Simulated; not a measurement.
# TbAs: the cost of one run

Program: an electronic-structure code. Level of theory: DFT PBE, scalar-relativistic, plane waves, PAW; 4f electrons in the core of a trivalent norm-conserving potential. These are calculated values, not measurements.

### Step 1. The starting structure

The structure is tetragonal, space group P4/mmm (No. 123). Conventional cell: a = 3.214 Å, b = 3.214 Å, c = 3.917 Å, α = 90.00°, β = 90.00°, γ = 90.00°. Around Tb (site symmetry 4/mmm) lie 8 As at 3.00 Å and 4 Tb at 3.21 Å. As (site symmetry 4/mmm) is surrounded by 8 Tb at 3.00 Å.

Coordinates:

```cif
data_structure
_symmetry_space_group_name_H-M 'P 1'
_symmetry_Int_Tables_number 1
_cell_length_a 3.2143
_cell_length_b 3.2143
_cell_length_c 3.9166
_cell_angle_alpha 90.000
_cell_angle_beta 90.000
_cell_angle_gamma 90.000
_cell_volume 40.46
loop_
_atom_site_label
_atom_site_type_symbol
_atom_site_fract_x
_atom_site_fract_y
_atom_site_fract_z
_atom_site_occupancy
Tb1 Tb 0.50000 0.50000 0.50000 1
As1 As 0.00000 0.00000 0.00000 1
```

A structure generator made this guess: species swapped into a database cell of HgPd (P4/mmm, No. 123), with As on the Hg sites and Tb on the Pd sites. Lengths come from tabulated atomic sizes and are only a guess.

### Step 2. A first look at the guess

Input file input.yaml:

```yaml
crystal:
  lattice:
    - [3.21426378, 0.0, 0.0]
    - [0.0, 3.21426378, 0.0]
    - [0.0, 0.0, 3.91658334]
  atoms:
    - { symbol: Tb, position: [0.5, 0.5, 0.5] }
    - { symbol: As, position: [0.0, 0.0, 0.0] }
basis:
  ecutwfc: 690
kpoints:
  mp_grid: { grid: [6, 6, 4] }
hamiltonian:
  xc: pbe
  pseudopotentials:
    kind: paw
    paw: { Tb: "pseudopotentials/pbe/nc/lanthanide_3plus/Tb.nc.paw" }
scf:
  occupations: { method: gaussian, width: 0.1 }
  lower_state_search: "off"
output:
  forces: true
  stress: true
  eigenvalues: true
```

Launch:

```console
$ dft run input.yaml --threads 1 --pin off --max-ram 2560MiB --backend cpu --events-out ev --progress --plain --runs-dir out
```

What time and memory should one allow on 1 thread of Arm Neoverse V2, shared host?

About 2.5 s, with a peak of 0.29 GiB.
